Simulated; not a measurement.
**Sn2Pd: a trial structure relaxed**

Aim: relax Sn2Pd from this start, cubic Laves (C15) type (Fd-3m, No. 227), and see where it ends.

Method: DFT PBE, scalar-relativistic, plane waves, PAW.

### Step 1. Starting point

It takes space group Fd-3m (No. 227, cubic). The conventional cell has a = 8.093 Å, b = 8.093 Å, c = 8.093 Å, α = 90.00°, β = 90.00°, γ = 90.00°. Sn (site symmetry -3m) has 6 Sn at 2.86 Å as nearest neighbours. Pd (site symmetry -43m) is surrounded by 12 Sn at 3.36 Å and 4 Pd at 3.50 Å.

Coordinates:

```
CELL_PARAMETERS angstrom
0.00000 4.04656 4.04656
4.04656 0.00000 4.04656
4.04656 4.04656 0.00000
ATOMIC_POSITIONS crystal
Sn 0.62500 0.62500 0.62500
Sn 0.12500 0.62500 0.62500
Sn 0.62500 0.62500 0.12500
Sn 0.62500 0.12500 0.62500
Pd 0.00000 0.00000 0.00000
Pd 0.25000 0.25000 0.25000
```

### Step 2. Quick check of gap, pressure and forces

input.yaml reads:

```yaml
crystal:
  lattice:
    - [0.0, 4.0465559998, 4.0465559998]
    - [4.0465559998, 0.0, 4.0465559998]
    - [4.0465559998, 4.0465559998, 0.0]
  atoms:
    - { symbol: Sn, position: [0.625, 0.625, 0.625] }
    - { symbol: Sn, position: [0.125, 0.625, 0.625] }
    - { symbol: Sn, position: [0.625, 0.625, 0.125] }
    - { symbol: Sn, position: [0.625, 0.125, 0.625] }
    - { symbol: Pd, position: [0.0, 0.0, 0.0] }
    - { symbol: Pd, position: [0.25, 0.25, 0.25] }
basis:
  ecutwfc: 420
kpoints:
  mp_grid: { grid: [4, 4, 4] }
hamiltonian:
  xc: pbe
scf:
  occupations: { method: gaussian, width: 0.1 }
  lower_state_search: "off"
output:
  forces: true
  stress: true
  eigenvalues: true
```

Launch:

```console
> dft run input.yaml --threads 1 --pin off --max-ram 2560MiB --backend cpu --events-out ev --progress --plain --runs-dir out
```

Standard output (excerpt; [...] marks lines left out):

```text
[...]
SCF converged after 6 iterations
Free energy (F): -38039.961001 eV
[...]
E sigma→0 (E₀):  -38039.956635 eV
Entropy (-TS):   -0.008732 eV (-1.455 meV/atom)
Fermi energy:    13.231416 eV
[...]
--- Forces (eV/Å), atoms counted from 1 ---
  atom   1  Sn     0.00000000    -0.00000000    -0.00000000
  atom   2  Sn     0.00000000     0.00000000     0.00000000
  atom   3  Sn     0.00000000    -0.00000000     0.00000000
  atom   4  Sn     0.00000000    -0.00000000    -0.00000000
  atom   5  Pd    -0.00000000     0.00000000    -0.00000000
  atom   6  Pd    -0.00000000     0.00000000     0.00000000
[...]
--- Stress (GPa, compression-positive) ---
        9.379520      -0.000000       0.000000
       -0.000000       9.379520       0.000000
        0.000000       0.000000       9.379520
  P = ⅓ Tr σ = 9.3795 GPa (93.795 kbar)
--- Band table (eV; the first three rows and the last of 8) ---
[...]
```

Wall time 5.7 s (1 thread of Arm Neoverse N1, shared host); peak memory 0.39 GiB.

From the probe: pressure 9.4 GPa, largest force 0.00 eV/Å, gap on this mesh none (metal). Stress or forces are large, so a loose relaxation on a coarse mesh comes first.

### Step 3. Rough relaxation on the coarse mesh

Changes to input.yaml since step 2:

```diff
@@ -25 +25,6 @@
   eigenvalues: true
+relax:
+  adjacent_minimum: "off"
+  f_tol: 0.04
+  max_steps: 70
+  cell: { stress_tol: 0.4 }
```

Launch:

```console
> dft run input.yaml --threads 1 --pin off --max-ram 2560MiB --backend cpu --events-out ev --progress --plain --runs-dir out
```

Standard output:

```text
Warning: RAYON_NUM_THREADS=1 ignored (pool sized by the plan → 1); use --threads N
Engine: dft, aarch64-unknown-linux-gnu
Pseudopotentials: kind: paw
Pseudopotential: Sn, paw, valence charge 14, recommended cutoff 420 eV (normal), Sn.paw
Pseudopotential: Pd, paw, valence charge 18, recommended cutoff 420 eV (normal), Pd.paw
Functional definition: PBE
  parameter kappa = 0.804
  parameter beta = 0.06672455060314922
  exchange = pbe_x(kappa = kappa, mu = beta*pi^2/3)
  correlation = pbe_c(beta = beta)
Crystal: 6 atoms, lattice volume = 132.522 Å³
Basis set: ecut = 420 eV, 2637 PW (Γ), exchange–correlation on 80×80×80 points (8 copies of the dense FFT grid, shifted against one another)
Bands: 56, of which v1, the nominal top of the filled ones, is band 46 counted from 1 (45 counted from 0)
Symmetry: 48 space group operations
Space group: Fd-3m (ITA 227), of the structure as read, at distance tolerance 5.1e-5 Å
k-points: 8 of 64
Non-local potential: Sn, projectors of the file, l = 0: 2, l = 1: 2, l = 2: 2, l = 3: 2
Non-local potential: Pd, projectors of the file, l = 0: 2, l = 1: 2, l = 2: 2, l = 3: 1
PAW form: soft (Blöchl's): semilocal exchange-correlation on the pseudo side does not see the compensation charge
PAW one-centre angular grid: Sn, 590 points (default); XC on 64 Gauss nodes
PAW one-centre angular grid: Pd, 590 points (default); XC on 64 Gauss nodes
Initial density: superposition of atomic densities (neutral atoms: chi_scale 0, normalization atom), corrected by the library's trained network
Initial wavefunctions: pseudopotential atomic-orbital guess
Functional: x = pbe(κ = 0.804, μ = 0.2195149727645171), c = pbe(β = 0.06672455060314922)
SCF iter   1: F=—  HF=-38039.960788 eV  |F-HF|=—  |Δ(HF+E_count)|=         —  Δρ=2.50e-3  dr2=1.01e-2  ethr=1.77e-3  ⟨swp⟩=6.9  Hψ=1816  notcnv=0  defer=5
preconditioner: auto → Resta (q_TF=auto, 2.567 Å⁻¹)  ε∞=3.9  [insulator: Δε(μ)=0.238 eV  Ē_g=16.580 eV  σ=0.100 eV  W_gap=0.74  n_scr=26 (ndim 8)  ℏωp=28.1 eV  f_vac=0.000  D(μ)=1.77/eV (n_scr^D=14)  ε∞_Penn≈3.9]
SCF iter   2: F=—  HF=-38039.960788 eV  |F-HF|=—  |Δ(HF+E_count)|=   6.20e-8  Δρ=9.69e-4  dr2=1.15e-3  ethr=1.10e-5  ⟨swp⟩=2.4  Hψ=719  notcnv=0  defer=7
SCF iter   3: F=—  HF=-38039.960988 eV  |F-HF|=—  |Δ(HF+E_count)|=   2.00e-4  Δρ=2.87e-4  dr2=1.06e-4  ethr=1.24e-6  ⟨swp⟩=1.9  Hψ=446  notcnv=0  defer=7
SCF iter   4: F=—  HF=-38039.961007 eV  |F-HF|=—  |Δ(HF+E_count)|=   1.83e-5  Δρ=3.65e-5  dr2=1.82e-6  ethr=1.16e-7  ⟨swp⟩=2.0  Hψ=512  notcnv=0  defer=7
SCF iter   5: F=—  HF=-38039.961001 eV  |F-HF|=—  |Δ(HF+E_count)|=   5.61e-6  Δρ=1.06e-5  dr2=1.08e-7  ethr=1.98e-9  ⟨swp⟩=2.2  Hψ=637  notcnv=0  defer=7
SCF iter   6: F=-38039.961001 eV  HF=-38039.961001 eV  |F-HF|=1.64e-9  |Δ(HF+E_count)|=   1.25e-8  Δρ=1.98e-6  dr2=3.85e-9  ethr=1.09e-10  ⟨swp⟩=9.1  Hψ=2033  notcnv=0
SCF 1 converged in 6 iterations: F = -38039.961001 eV  dr2 = 3.85e-9
relax step   1: F+E_penalty+E_count = -38039.96100096 eV  Δ(F+E_penalty+E_count) = +0.000e0 eV  max|allowed force component| = 1.927e-18 eV/Å  Δτ_max = 0.0000 Å  P = +9.380 GPa  Ω = 132.522 Å³  (6 SCF iters, dr2 threshold 1.00e-7 eV, accepted)
Crystal: 6 atoms, lattice volume = 152.863 Å³
Basis set: ecut = 420 eV, 2975 PW (Γ), exchange–correlation on 80×80×80 points (8 copies of the dense FFT grid, shifted against one another)
Initial density: handed on by an earlier stage of this run
Initial wavefunctions: those handed on with the density
iter 1 solved again at ethr=1.65e-3 eV; its pass at ethr=3.10e-3 eV (dr2=1.52e0 eV) is discarded
SCF iter   1: F=—  HF=-38040.639852 eV  |F-HF|=—  |Δ(HF+E_count)|=         —  Δρ=2.01e-2  dr2=1.51e0  ethr=1.65e-3  ⟨swp⟩=1.4  Hψ=2480  notcnv=0
preconditioner: auto → Resta (q_TF=auto, 2.507 Å⁻¹)  ε∞=3.7  [insulator: Δε(μ)=0.188 eV  Ē_g=15.999 eV  σ=0.100 eV  W_gap=0.69  n_scr=50 (ndim 8)  ℏωp=26.2 eV  f_vac=0.000  D(μ)=2.30/eV (n_scr^D=14)  ε∞_Penn≈3.7]
SCF iter   2: F=—  HF=-38040.429589 eV  |F-HF|=—  |Δ(HF+E_count)|=   2.10e-1  Δρ=6.93e-3  dr2=2.41e-1  ethr=1.64e-3  ⟨swp⟩=2.0  Hψ=530  notcnv=0
SCF iter   3: F=—  HF=-38040.385920 eV  |F-HF|=—  |Δ(HF+E_count)|=   4.37e-2  Δρ=1.19e-3  dr2=5.27e-3  ethr=2.62e-4  ⟨swp⟩=1.1  Hψ=522  notcnv=0  defer=5
SCF iter   4: F=—  HF=-38040.385538 eV  |F-HF|=—  |Δ(HF+E_count)|=   3.82e-4  Δρ=2.97e-4  dr2=8.69e-5  ethr=5.73e-6  ⟨swp⟩=2.0  Hψ=531  notcnv=0  defer=5
SCF iter   5: F=—  HF=-38040.385574 eV  |F-HF|=—  |Δ(HF+E_count)|=   3.62e-5  Δρ=7.38e-5  dr2=1.28e-5  ethr=9.45e-8  ⟨swp⟩=2.0  Hψ=550  notcnv=0  defer=5
SCF iter   6: F=-38040.385573 eV  HF=-38040.385574 eV  |F-HF|=4.34e-7  |Δ(HF+E_count)|=   3.40e-7  Δρ=1.66e-5  dr2=5.11e-7  ethr=6.52e-10  ⟨swp⟩=9.8  Hψ=2315  notcnv=0
SCF 2 converged in 6 iterations: F = -38040.385573 eV  dr2 = 5.11e-7
relax step   2: F+E_penalty+E_count = -38040.38557338 eV  Δ(F+E_penalty+E_count) = -4.246e-1 eV  max|allowed force component| = 1.850e-17 eV/Å  Δτ_max = 0.0000 Å  P = -1.171 GPa  Ω = 152.863 Å³  energy of the carried Pulay correction = -7.097e-3 eV  (6 SCF iters, dr2 threshold 6.00e-7 eV, accepted)
Crystal: 6 atoms, lattice volume = 150.303 Å³
Basis set: ecut = 420 eV, 2891 PW (Γ), exchange–correlation on 80×80×80 points (8 copies of the dense FFT grid, shifted against one another)
iter 1 solved again at ethr=2.44e-5 eV; its pass at ethr=3.10e-3 eV (dr2=2.25e-2 eV) is discarded
SCF iter   1: F=—  HF=-38040.401212 eV  |F-HF|=—  |Δ(HF+E_count)|=         —  Δρ=2.46e-3  dr2=2.14e-2  ethr=2.44e-5  ⟨swp⟩=1.5  Hψ=1990  notcnv=0
preconditioner: auto → Resta (q_TF=auto, 2.514 Å⁻¹)  ε∞=3.7  [insulator: Δε(μ)=0.339 eV  Ē_g=16.044 eV  σ=0.100 eV  W_gap=0.75  n_scr=50 (ndim 8)  ℏωp=26.4 eV  f_vac=0.000  D(μ)=1.69/eV (n_scr^D=8)  ε∞_Penn≈3.7]
SCF iter   2: F=—  HF=-38040.398627 eV  |F-HF|=—  |Δ(HF+E_count)|=   2.58e-3  Δρ=8.98e-4  dr2=3.79e-3  ethr=2.33e-5  ⟨swp⟩=1.1  Hψ=450  notcnv=0
SCF iter   3: F=—  HF=-38040.397967 eV  |F-HF|=—  |Δ(HF+E_count)|=   6.60e-4  Δρ=1.92e-4  dr2=1.67e-4  ethr=4.12e-6  ⟨swp⟩=1.5  Hψ=453  notcnv=0
SCF iter   4: F=—  HF=-38040.397963 eV  |F-HF|=—  |Δ(HF+E_count)|=   4.08e-6  Δρ=3.50e-5  dr2=1.25e-6  ethr=1.81e-7  ⟨swp⟩=2.0  Hψ=551  notcnv=0
iter 5 did not close the SCF: its close was put off for the readings that it lacked (scf_convergence_deferred on its scf_iter line)
SCF iter   5: F=-38040.397964 eV  HF=-38040.397964 eV  |F-HF|=9.98e-8  |Δ(HF+E_count)|=   5.39e-7  Δρ=8.75e-6  dr2=1.40e-7  ethr=1.35e-9  ⟨swp⟩=3.5  Hψ=890  notcnv=0
SCF iter   6: F=-38040.397964 eV  HF=-38040.397964 eV  |F-HF|=3.81e-9  |Δ(HF+E_count)|=   1.46e-8  Δρ=1.99e-6  dr2=8.11e-9  ethr=1.52e-10  ⟨swp⟩=3.0  Hψ=1682  notcnv=0
SCF 3 converged in 6 iterations: F = -38040.397964 eV  dr2 = 8.11e-9
relax step   3: F+E_penalty+E_count = -38040.39796391 eV  Δ(F+E_penalty+E_count) = -1.239e-2 eV  max|allowed force component| = 1.426e-17 eV/Å  Δτ_max = 0.0000 Å  P = -0.260 GPa  Ω = 150.303 Å³  energy of the carried Pulay correction = -6.259e-3 eV  (6 SCF iters, dr2 threshold 6.00e-7 eV, accepted)
Initial wavefunctions: pseudopotential atomic-orbital guess (no wavefunctions were taken with the density)
iter 1 solved again at ethr=5.10e-8 eV; its pass at ethr=3.10e-3 eV (dr2=4.69e-5 eV) is discarded
SCF iter   1: F=—  HF=-38040.402369 eV  |F-HF|=—  |Δ(HF+E_count)|=         —  Δρ=2.69e-4  dr2=5.32e-6  ethr=5.10e-8  ⟨swp⟩=3.9  Hψ=3016  notcnv=0
preconditioner: auto → Resta (q_TF=auto, 2.514 Å⁻¹)  ε∞=3.7  [insulator: Δε(μ)=0.328 eV  Ē_g=16.045 eV  σ=0.100 eV  W_gap=0.75  n_scr=50 (ndim 8)  ℏωp=26.4 eV  f_vac=0.000  D(μ)=1.69/eV (n_scr^D=8)  ε∞_Penn≈3.7]
SCF iter   2: F=—  HF=-38040.402827 eV  |F-HF|=—  |Δ(HF+E_count)|=   4.59e-4  Δρ=1.35e-4  dr2=1.38e-6  ethr=5.79e-9  ⟨swp⟩=2.0  Hψ=728  notcnv=0
SCF iter   3: F=—  HF=-38040.402976 eV  |F-HF|=—  |Δ(HF+E_count)|=   1.48e-4  Δρ=1.94e-5  dr2=5.11e-8  ethr=1.50e-9  ⟨swp⟩=2.2  Hψ=646  notcnv=0
iter 4 did not close the SCF: its close was put off for the readings that it lacked (scf_convergence_deferred on its scf_iter line)
SCF iter   4: F=-38040.402979 eV  HF=-38040.402979 eV  |F-HF|=1.41e-8  |Δ(HF+E_count)|=   2.71e-6  Δρ=1.55e-6  dr2=1.07e-9  ethr=5.55e-11  ⟨swp⟩=2.0  Hψ=592  notcnv=0
iter 5 did not close the SCF: its close was put off for the readings that it lacked (scf_convergence_deferred on its scf_iter line)
SCF iter   5: F=-38040.402979 eV  HF=-38040.402979 eV  |F-HF|=2.91e-11  |Δ(HF+E_count)|=   1.42e-8  Δρ=1.75e-7  dr2=4.80e-11  ethr=1.17e-12  ⟨swp⟩=2.1  Hψ=730  notcnv=0
SCF iter   6: F=-38040.402979 eV  HF=-38040.402979 eV  |F-HF|=1.46e-11  |Δ(HF+E_count)|=  1.46e-11  Δρ=7.05e-8  dr2=6.88e-12  ethr=1.00e-12  ⟨swp⟩=2.5  Hψ=1330  notcnv=0
SCF 4 converged in 6 iterations: F = -38040.402979 eV  dr2 = 6.88e-12
relax step   4: F+E_penalty+E_count = -38040.40297858 eV  Δ(F+E_penalty+E_count) = -5.015e-3 eV  max|allowed force component| = 1.156e-17 eV/Å  Δτ_max = 0.0000 Å  P = -0.269 GPa  Ω = 150.303 Å³  stress off target by 2.69e-1 GPa  SCF on the basis re-selected at this cell (its energy is not comparable with the rows above)  (6 SCF iters)
basis re-selected at this cell: Δ(F+E_penalty+E_count) = -5.015e-3 eV, ΔP = -0.009 GPa vs the last step (what re-selecting the basis moved, of the pressure what is left beyond the Pulay correction that the steps carried, after the strain that the cell walked since its last selection, with what the two solves' SCF thresholds leave and, on support functions, any second-order correction that the steps lacked; it is no measure of the basis error at this ecutwfc). This SCF's stress stands 2.69e-1 GPa from its target on what of the cell is left free (relax.cell.stress_tol is 4.00e-1 GPa) and its largest allowed force component is 1.16e-17 eV/Å (relax.f_tol is 4.00e-2 eV/Å): within both
SCF converged after 6 iterations
Free energy (F): -38040.402979 eV
Harris-Foulkes:  -38040.402979 eV  (|F-HF|=1.46e-11)
Internal energy: -38040.394544 eV  (E = F + TS)
E sigma→0 (E₀):  -38040.398761 eV
Entropy (-TS):   -0.008434 eV (-1.406 meV/atom)
Fermi energy:    11.110186 eV
--- Per-component energies (eV) ---
  E_band       = -855.969021
  E_kinetic    = 1773.934977
  E_local      = -8207.701743  (includes V_loc(G=0)·N_el)
  E_nonlocal   = 310.376664
  E_hartree    = 4074.791027
  E_xc         = -1865.146872
  E_vxc        = -803.279378  (∫ρ·V_xc dr)
  E_paw        = -24045.663366  (= ΣΔE_a)
  E_vpaw       = -2078.881959  (= ΣTr[D̂ρ^β])
  E_aug_tail   = 0.000413  (compensation charges beyond the density's cutoff)
  E_ewald      = -10080.985645
  E_smearing   = -0.008434  (= −TS)
  E_closure    = 0.000000  (closes the sum)
  Σ components = -38040.402979   (vs F -38040.402979, Δ=0.00e0)
--- Forces (eV/Å), atoms counted from 1 ---
  atom   1  Sn     0.00000000    -0.00000000     0.00000000
  atom   2  Sn     0.00000000    -0.00000000    -0.00000000
  atom   3  Sn     0.00000000    -0.00000000     0.00000000
  atom   4  Sn     0.00000000    -0.00000000    -0.00000000
  atom   5  Pd     0.00000000     0.00000000     0.00000000
  atom   6  Pd    -0.00000000     0.00000000    -0.00000000
  max |Σ_I F_I| component: 3.47e-18 eV/Å
--- Stress (GPa, compression-positive) ---
       -0.269071      -0.000000      -0.000000
       -0.000000      -0.269071       0.000000
       -0.000000       0.000000      -0.269071
  P = ⅓ Tr σ = -0.2691 GPa (-2.691 kbar)
--- Band table (eV; the first three rows and the last of 8) ---
  k-point 0: bands = ["-71.9255", "-71.9251", "-37.6979", "-37.6979", "-37.6979", "-37.6941", "-37.6941", "-37.6941", "-10.6873", "-10.5385", "-10.5385", "-10.5385", "-10.5250", "-10.5250", "-10.3001", "-10.3001", "-10.3001", "-10.1853", "-10.1853", "-10.1853", "-10.1719", "-10.1719", "-10.1594", "-10.1594", "-10.1594", "-10.0278", "-10.0278", "-10.0278", "0.2228", "5.6697", "6.1856", "6.1856", "6.1856", "7.8705", "7.8705", "7.8705", "8.4792", "8.4792", "9.8366", "9.8366", "9.8366", "10.0067", "10.0067", "10.6699", "10.7347", "10.7347", "10.7347", "12.1507", "12.1507", "14.0260", "14.0260", "14.0260", "14.3928", "17.8247", "17.8247", "17.8247"]
  k-point 1: bands = ["-71.9255", "-71.9251", "-37.6980", "-37.6980", "-37.6977", "-37.6943", "-37.6939", "-37.6939", "-10.6435", "-10.5267", "-10.5267", "-10.5180", "-10.4666", "-10.4666", "-10.3000", "-10.2851", "-10.2851", "-10.2236", "-10.2042", "-10.2042", "-10.1855", "-10.1767", "-10.1767", "-10.1673", "-10.1673", "-10.0870", "-10.0870", "-10.0278", "0.5301", "3.8232", "5.8280", "5.8280", "6.8190", "8.2391", "8.2391", "8.9530", "8.9530", "8.9873", "9.8648", "9.8648", "9.9809", "9.9809", "10.0287", "10.1378", "10.5898", "10.5898", "11.6780", "11.6780", "11.9359", "13.2974", "15.4591", "15.4591", "15.6315", "15.7826", "15.7826", "16.9392"]
  k-point 2: bands = ["-71.9254", "-71.9252", "-37.6981", "-37.6981", "-37.6974", "-37.6945", "-37.6938", "-37.6938", "-10.6061", "-10.5217", "-10.5217", "-10.4453", "-10.3348", "-10.3206", "-10.3206", "-10.3106", "-10.3106", "-10.2986", "-10.2315", "-10.2315", "-10.2221", "-10.2221", "-10.1857", "-10.1771", "-10.1771", "-10.1353", "-10.1353", "-10.0278", "1.0511", "2.6407", "5.5862", "5.5862", "6.7070", "8.5038", "8.5038", "9.3709", "9.3709", "9.4070", "9.8786", "9.8786", "9.9901", "9.9901", "10.0023", "10.2339", "10.2339", "11.8600", "12.0807", "12.6310", "12.8803", "12.8803", "12.9943", "12.9943", "15.8026", "17.0647", "17.4844", "17.4844"]
  k-point 7: bands = ["-71.9253", "-71.9253", "-37.6984", "-37.6984", "-37.6960", "-37.6960", "-37.6936", "-37.6936", "-10.4885", "-10.4885", "-10.4880", "-10.4880", "-10.3538", "-10.3538", "-10.3235", "-10.3235", "-10.2611", "-10.2611", "-10.2560", "-10.2560", "-10.2122", "-10.2122", "-10.1811", "-10.1811", "-10.1702", "-10.1702", "-10.1371", "-10.1371", "1.8513", "1.8513", "4.8672", "4.8672", "8.6125", "8.6125", "8.7885", "8.7885", "9.4454", "9.4454", "9.6766", "9.6766", "9.8325", "9.8325", "10.3366", "10.3366", "10.4895", "10.4895", "12.6756", "12.6756", "13.1433", "13.1433", "15.2667", "15.2667", "16.0581", "16.0581", "16.6100", "16.6100"]
--- Relaxed structure (3 steps of the walk, 3 accepted, 1 SCFs on fresh bases) ---
  F+E_penalty+E_count = -38040.40297858 eV   max|allowed force component| = 1.156e-17 eV/Å   (the final SCF, on the basis selected at the relaxed cell)
  cell:  # Å, volume = 150.3028 Å³
    - [-3.885221175082888e-34, 4.219999509918058, 4.219999509918058]
    - [4.219999509918058, 4.904295581662006e-34, 4.219999509918058]
    - [4.219999509918058, 4.219999509918058, -3.821529024671693e-35]
  atoms:
    - { symbol: Sn, position: [0.6249999999999999, 0.6249999999999999, 0.6249999999999999] }
    - { symbol: Sn, position: [0.125, 0.6249999999999999, 0.6249999999999998] }
    - { symbol: Sn, position: [0.6249999999999999, 0.6249999999999999, 0.125] }
    - { symbol: Sn, position: [0.6249999999999999, 0.125, 0.6249999999999998] }
    - { symbol: Pd, position: [-2.516930696022653e-34, 1.5382884245923461e-33, -9.08763966963716e-35] }
    - { symbol: Pd, position: [0.25, 0.25, 0.25] }
```

Run time: 30 s. Hardware: 1 thread of Arm Neoverse N1, shared host; peak memory 0.41 GiB.

The steps of the relaxation:

```csv
step,E - E(step 1) (eV/cell),largest force component (eV/Å),pressure (GPa),volume (Å³)
1,0.0000,0.0000,9.38,132.52
2,-0.4246,0.0000,-1.17,152.86
3,-0.4370,0.0000,-0.26,150.30
4,-0.4420,0.0000,-0.27,150.30
```

Step 1 is the start. Step 4 repeats the geometry before it on a plane-wave basis chosen anew for that cell, so its energy need not be comparable with the rows above.

Lengths and angles in the start's conventional setting:

|  | before | after | change |
| --- | --- | --- | --- |
| a (Å) | 8.093 | 8.440 | +4.3 % |
| b (Å) | 8.093 | 8.440 | +4.3 % |
| c (Å) | 8.093 | 8.440 | +4.3 % |
| volume (Å³/atom) | 22.09 | 25.05 | +13.4 % |
| shortest distance (Å) | 2.861 | 2.984 | +4.3 % |
| space group (0.01 Å) | Fd-3m | Fd-3m | same |

Forces and stress were held to the start's 48 operations: a distortion of lower symmetry was not tested.

(Part 1 of 2 ends here.)
